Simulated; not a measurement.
# KOH (SMILES [OH][K]): levels of theory compared

We compute a comparison of 6 runs (HSE06/STO-3G, UB3LYP/STO-3G, UPBE/STO-3G, MP2/STO-3G, BCCD(T)/STO-3G, CCSDT/STO-3G) of KOH. 

The results are computed with an electronic-structure code.

62 further runs of the same task are left out: 10 that didn't finish, 52 set aside as unsound or not needed.

**1. Starting point**

KOH has 3 atoms, charge 0, and is taken as a singlet. As SMILES, `[OH][K]`. The H3–O1 distance was set to 2.386 Å, away from the relaxed value. At this shape a bond of the SMILES string is far longer than usual.

Bond lengths: O1–K2 2.210 Å.

**2. A single-point energy at HSE06/STO-3G (run 1)**

File run.yaml:

```yaml
crystal:
  periodic: [false, false, false]
  atoms:
    - {symbol: O, position_ang: [0.880657, -0.188992, 0.461277]}
    - {symbol: K, position_ang: [2.809057, -0.551392, 1.477577]}
    - {symbol: H, position_ang: [-1.201800, 0.204000, -0.635700]}
basis:
  gaussian: {orbitals: STO-3G}
total_charge: 0
hamiltonian: {xc: {name: HSE06}}
accuracy: high
```

On the command line:

```bash
$ dft run run.yaml --threads 1 --pin off --max-ram 2610MiB --events-out events.jsonl --progress --plain --runs-dir runs
```

The log of the run:

```text
Warning: RAYON_NUM_THREADS=1 ignored (pool sized by the plan → 1); use --threads N
Functional definition: HSE06
  name "HSE06"
  parameter a = 0.25
  parameter omega = 0.11/bohr
  exchange = pbe_x - a*pbe_x_sr(omega) + a*exact_x_sr(omega)
  correlation = pbe_c
379 factors; integrals over basis functions are off by at most 1.7e-7 eV
62 factors; integrals over basis functions are off by at most 1.8e-9 eV
mean field evaluation 1: about -18162.4318 eV, gradient 4.5e1 eV
mean field evaluation 2: about -18001.7127 eV, gradient 1.2e2 eV
mean field evaluation 4: about -18155.6382 eV, gradient 3.5e1 eV
mean field evaluation 8: about -18167.6087 eV, gradient 1.1e1 eV
mean field evaluation 16: about -18176.1174 eV, gradient 4.6e-1 eV
mean field evaluation 32: about -18176.1198 eV, gradient 2.4e-3 eV
mean field evaluation 64: about -18174.2627 eV, gradient 1.8e1 eV
mean field evaluation 96: about -18176.1157 eV, gradient 9.3e-1 eV
mean field -18176.11979294 eV, -667.9600821742 hartree, gradient 2.4e-8 eV, S^2 0.000000; 3 other end points of the search recorded, 0 dependent functions left out
reference -18176.11979528 eV, -667.9600822599 hartree; 14, 14 occupied and 5, 5 virtual orbitals, 379 factors
Total energy: -18176.11979528 eV, -667.9600822599 hartree
```

It took 20 s on 1 thread of Arm Neoverse V1, shared host; peak memory 0.11 GiB.

**3. A single-point energy at UB3LYP/STO-3G (run 2)**

File job.yaml:

```yaml
crystal:
  periodic: [false, false, false]
  atoms:
    - {symbol: O, position_ang: [0.880657, -0.188992, 0.461277]}
    - {symbol: K, position_ang: [2.809057, -0.551392, 1.477577]}
    - {symbol: H, position_ang: [-1.201800, 0.204000, -0.635700]}
basis:
  gaussian: {orbitals: STO-3G}
magnetization: {spin_polarized: true}
hamiltonian: {xc: {name: B3LYP}}
accuracy: high
```

On the command line:

```bash
$ dft run job.yaml --threads 1 --pin off --max-ram 2610MiB --events-out events.jsonl --progress --plain --runs-dir runs
```

The log of the run (excerpt; [...] marks lines left out):

```text
Warning: RAYON_NUM_THREADS=1 ignored (pool sized by the plan → 1); use --threads N
Functional definition: B3LYP
  name "B3LYP"
[...]
379 factors; integrals over basis functions are off by at most 1.7e-7 eV
[...]
mean field -18185.69154104 eV, -668.3118374288 hartree, gradient 1.2e-8 eV, S^2 1.238939; 9 other end points of the search recorded, 0 dependent functions left out
reference -18185.69157011 eV, -668.3118384971 hartree; 14, 14 occupied and 5, 5 virtual orbitals, 379 factors
Total energy: -18185.69157011 eV, -668.3118384971 hartree
```

It took 20 s on 1 thread of Arm Neoverse V1, shared host; peak memory 0.15 GiB.

Runs 3 to 5 aren't shown in full; the table further down has their settings and results.

**4. The energy at CCSDT/STO-3G (run 6)**

File input.yaml:

```yaml
basis:
  gaussian:
    orbitals: STO-3G
crystal:
  periodic: [false, false, false]
  atoms:
    - symbol: O
      position_ang: [0.880657, -0.188992, 0.461277]
    - symbol: K
      position_ang: [2.809057, -0.551392, 1.477577]
    - symbol: H
      position_ang: [-1.201800, 0.204000, -0.635700]
correlation:
  method: ccsdt
  frozen_orbitals: {H: 0, K: 5, O: 1}
accuracy: high
scf:
  omitted_lower_state_checks: [cluster_reference, increment]
```

On the command line:

```bash
$ dft run input.yaml --threads 1 --pin off --max-ram 2610MiB --events-out events.jsonl --progress --plain --runs-dir runs
```

The log of the run:

```text
Warning: RAYON_NUM_THREADS=1 ignored (pool sized by the plan → 1); use --threads N
[... 18 lines left out ...]
6 core orbitals not correlated: weight in the atoms' cores, before any rotation towards them, 1.000 or more for the frozen orbitals, at most 0.000 for the correlated occupied ones
[... 96 lines left out ...]
WARN: these amplitudes may be one of several solutions (largest doubles amplitude 0.42, level shift 4.04 eV)
Total energy: -18158.09991717 eV, -667.2978639538 hartree
Checks for a lower state left out: cluster_reference, increment
```

It took 1.2 s on 1 thread of Arm Neoverse V1, shared host.

**5. The series**

```csv
run,level,frozen core orbitals,energy (Eh),wall time
1,HSE06/STO-3G,–,-667.960082,20 s
2,UB3LYP/STO-3G,–,-668.311838,20 s
3,UPBE/STO-3G,–,-668.003323,43 s
4,MP2/STO-3G,6,-667.209807,0.48 s
5,BCCD(T)/STO-3G,6,-667.297303,0.61 s
6,CCSDT/STO-3G,6,-667.297864,1.2 s
```

**6. Results**

| quantity | value |
| --- | --- |
| run 6: total energy | -667.29786 Eh |
| run 6: correlation energy (6 core orbitals frozen) | -209.1 mEh |
| run 6: T1 diagnostic | 0.080 |

In words: Totals of different functionals can't be ranked against each other. In runs 4, 5, 6 the log says that unrestricted orbitals would lower the reference, so the values rest on an unstable closed-shell determinant (other closed-shell runs at this shape may share the fault). In runs 1, 2, 3, 4, 5, 6 the basis is minimal, so the values are rough. Spin contamination of the reference: run 2 ⟨S²⟩ = 1.24, run 3 ⟨S²⟩ = 1.13. Where it is this large, the reference is a mixture of spin states, and values that rest on it are in doubt. All runs together took 84 s, the longest 43 s.
